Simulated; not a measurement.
**RbBr (Pm-3m): band-curvature effective masses by finite differences**

Computed with the Python package of the program. Level of theory: DFT r2SCAN, plane waves, PAW.

## 1. The system

Symmetry: Pm-3m, No. 221, cubic system. Conventional cell: a = 4.126 Å, b = 4.126 Å, c = 4.126 Å, α = 90.00°, β = 90.00°, γ = 90.00°. Rb (site symmetry m-3m) is surrounded by 8 Br at 3.57 Å. Br (site symmetry m-3m) has 8 Rb at 3.57 Å as nearest neighbours.

POSCAR_rbbr, read by the script:

```text
RbBr
1.0
   4.12607730    0.00000000    0.00000000
   0.00000000    4.12607730    0.00000000
   0.00000000    0.00000000    4.12607730
Rb Br
1 1
Direct
   0.00000000    0.00000000    0.00000000
   0.50000000    0.50000000    0.50000000
```

## 2. The code

Contents of mass_rbbr.py:

```python
"""Effective masses of RbBr by finite differences."""

import dft
from ase.io import read
import numpy as np

atoms = read("POSCAR_rbbr", format="vasp")
structure = dft.Crystal.from_ase(atoms)

base = (
    structure.calculation()
    .functional("r2SCAN")
    .pseudopotentials("paw")
    .kpoints(4, 4, 4, center="gamma")
    .occupations("fixed")
)
# step 1: where the edges lie on the mesh
out = base.band_table().run(threads=1, pin="off")
data = out.report
levels = np.array(data["eigenvalues_ev"])
filled = round(data["n_electrons"] / 2)
edges = {"top filled band": (filled - 1, levels[:, filled - 1].argmax()), "lowest empty band": (filled, levels[:, filled].argmin())}
gap = levels[:, filled].min() - levels[:, filled - 1].max()
print(f"gap on the mesh {gap:.3f} eV")
if gap <= 0.05:
    print("no gap: band-edge masses have no meaning here")
    edges = {}
reciprocal = 2 * np.pi * np.linalg.inv(out.lattice.cell_ang).T
step = 0.04  # 1/A

# second differences give the curvature tensor; masses are hbar^2/m_e = 7.61996 eV A^2 over its eigenvalues
pairs = [(0, 1), (0, 2), (1, 2)]
moves = [sign * axis for axis in np.eye(3) for sign in (-1, 1)]
moves += [s1 * np.eye(3)[i] + s2 * np.eye(3)[j] for i, j in pairs for s1 in (1, -1) for s2 in (1, -1)]
for name, (band, index) in edges.items():
    together = int(np.sum(np.abs(levels[index] - levels[index, band]) < 2e-3))
    print(name, "at k =", np.round(data["kpoints_frac"][index], 4), f"E = {levels[index, band]:.4f} eV, degeneracy {together}")
    centre = np.array(data["kpoints_frac"][index]) @ reciprocal
    points = [centre] + [centre + step * move for move in moves]
    table = base.band_structure(points, intervals=1, cartesian=True).run(threads=1, pin="off").band_structure().channels[0].eigenvalues_ev
    if together > 1:
        level = np.flatnonzero(np.abs(levels[index] - levels[index, band]) < 2e-3)
        along = (table[1, level] + table[2, level] - 2 * table[0, level]) / step ** 2
        print("  degenerate level, no single mass tensor; masses of its branches along x:", np.round(7.61996 / along, 3), "m_e")
        continue
    e = table[:, band]
    hessian = np.diag((e[1:7:2] + e[2:7:2] - 2 * e[0]) / step ** 2)
    for (i, j), (pp, pm, mp, mm) in zip(pairs, e[7:].reshape(3, 4)):
        hessian[i, j] = hessian[j, i] = (pp - pm - mp + mm) / (4 * step ** 2)
    curvatures, axes = np.linalg.eigh(hessian)
    slope = (e[2:7:2] - e[1:7:2]) / (2 * step)
    print("  slope (eV A):", np.round(slope, 3) + 0.0, "" if np.abs(slope).max() < 0.05 else "- no extremum here, so these are local curvatures and no band-edge masses")
    for curvature, axis in zip(curvatures, axes.T):
        print(f"  principal mass {7.61996 / curvature:8.3f} m_e along", np.round(axis, 2) + 0.0)
```

## 3. What the engine is handed

The package turns the script's settings into the engine's input (first run):

```yaml
crystal:
  lattice:
    - [4.1260773, 0.0, 0.0]
    - [0.0, 4.1260773, 0.0]
    - [0.0, 0.0, 4.1260773]
  atoms:
    - { symbol: Rb, position: [0.0, 0.0, 0.0] }
    - { symbol: Br, position: [0.5, 0.5, 0.5] }
kpoints:
  mp_grid:
    grid: [4, 4, 4]
    shift: [0.0, 0.0, 0.0]
hamiltonian:
  xc: r2scan
  pseudopotentials:
    kind: paw
scf:
  occupations:
    method: fixed
output:
  eigenvalues: true
```

## 4. Running it

Started as:

```
$ python mass_rbbr.py
```

What time and memory should one allow on 1 thread of Arm Neoverse V1, shared host?

About 7.9 s, with a peak of 0.5 GiB.
